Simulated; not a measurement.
# C8H10: the cost of one run

Program: an electronic-structure code. Level of theory: the levels named in each step. These are calculated values, not measurements.

**1. The starting structure**

Bond lengths (14 of 18 bonds, heavy atoms first): C1–C2 1.499 Å, C2–C3 1.389 Å, C3–C4 1.382 Å, C4–C5 1.388 Å, C5–C6 1.499 Å, C5–C7 1.389 Å, C2–C8 1.388 Å, C7–C8 1.383 Å, C1–H9 1.089 Å, C1–H10 1.091 Å, C1–H11 1.076 Å, C3–H12 1.081 Å, C4–H13 1.081 Å, C6–H14 1.089 Å. Angles (14 of 30 angles, heavy atoms first): C1–C2–C3 120.9°, C1–C2–C8 120.9°, C3–C2–C8 118.3°, C2–C3–C4 120.9°, C3–C4–C5 120.9°, C4–C5–C6 120.9°, C4–C5–C7 118.2°, C6–C5–C7 120.9°, C5–C7–C8 120.9°, C2–C8–C7 120.9°, C2–C1–H9 110.8°, C2–C1–H10 110.0°, C2–C1–H11 111.4°, C2–C3–H12 119.5°.

As a file:

```xyz
18

C     2.8997    0.1068    0.0814
C     1.4029    0.0411    0.0332
C     0.6964    0.6317   -1.0072
C    -0.6845    0.5804   -1.0454
C    -1.4023   -0.0521   -0.0398
C    -2.9007   -0.0862   -0.0690
C    -0.6960   -0.6409    1.0016
C     0.6851   -0.5896    1.0399
H     3.3178    0.1524   -0.9229
H     3.2169    1.0015    0.6190
H     3.3123   -0.7347    0.6096
H     1.2349    1.1307   -1.8007
H    -1.2139    1.0398   -1.8685
H    -3.2774   -0.9792    0.4271
H    -3.3041    0.7836    0.4515
H    -3.2638   -0.0919   -1.1052
H    -1.2343   -1.1445    1.7924
H     1.2147   -1.0536    1.8602
```

**2. A rough first relaxation, PBE-D4/def2-SVP**

input.yaml

```yaml
crystal:
  periodic: [false, false, false]
  atoms:
    - { symbol: C, position_ang: [2.89966, 0.10684, 0.08135] }
    - { symbol: C, position_ang: [1.40286, 0.04115, 0.03321] }
    - { symbol: C, position_ang: [0.69641, 0.63168, -1.00716] }
    - { symbol: C, position_ang: [-0.68455, 0.58043, -1.0454] }
    - { symbol: C, position_ang: [-1.40233, -0.05206, -0.03975] }
    - { symbol: C, position_ang: [-2.90067, -0.08621, -0.06898] }
    - { symbol: C, position_ang: [-0.69596, -0.6409, 1.00163] }
    - { symbol: C, position_ang: [0.68509, -0.58964, 1.03988] }
    - { symbol: H, position_ang: [3.31775, 0.15236, -0.92294] }
    - { symbol: H, position_ang: [3.21692, 1.00149, 0.61898] }
    - { symbol: H, position_ang: [3.31227, -0.73466, 0.6096] }
    - { symbol: H, position_ang: [1.23494, 1.13069, -1.80067] }
    - { symbol: H, position_ang: [-1.21388, 1.03981, -1.86849] }
    - { symbol: H, position_ang: [-3.27738, -0.97921, 0.4271] }
    - { symbol: H, position_ang: [-3.30408, 0.78357, 0.45145] }
    - { symbol: H, position_ang: [-3.26383, -0.09189, -1.1052] }
    - { symbol: H, position_ang: [-1.23426, -1.14449, 1.7924] }
    - { symbol: H, position_ang: [1.21468, -1.05361, 1.86022] }
magnetization:
  spin_polarized: true
  initial_magnetization: 1
total_charge: 1
basis:
  gaussian: { orbitals: def2-SVP }
hamiltonian:
  xc: pbe
  dispersion: d4
relax:
  f_tol: 0.03
  max_steps: 200
```

Run with:

```
$ dft run input.yaml --threads 8 --pin off --max-ram 22528MiB --backend cpu --events-out ev --progress --plain --runs-dir out
```

Q: Estimate wall time and peak memory on 8 threads of Intel Xeon Platinum 8259CL at 2.50GHz (Skylake/Cascade Lake), shared host.

About 12 s, with a peak of 0.31 GiB.
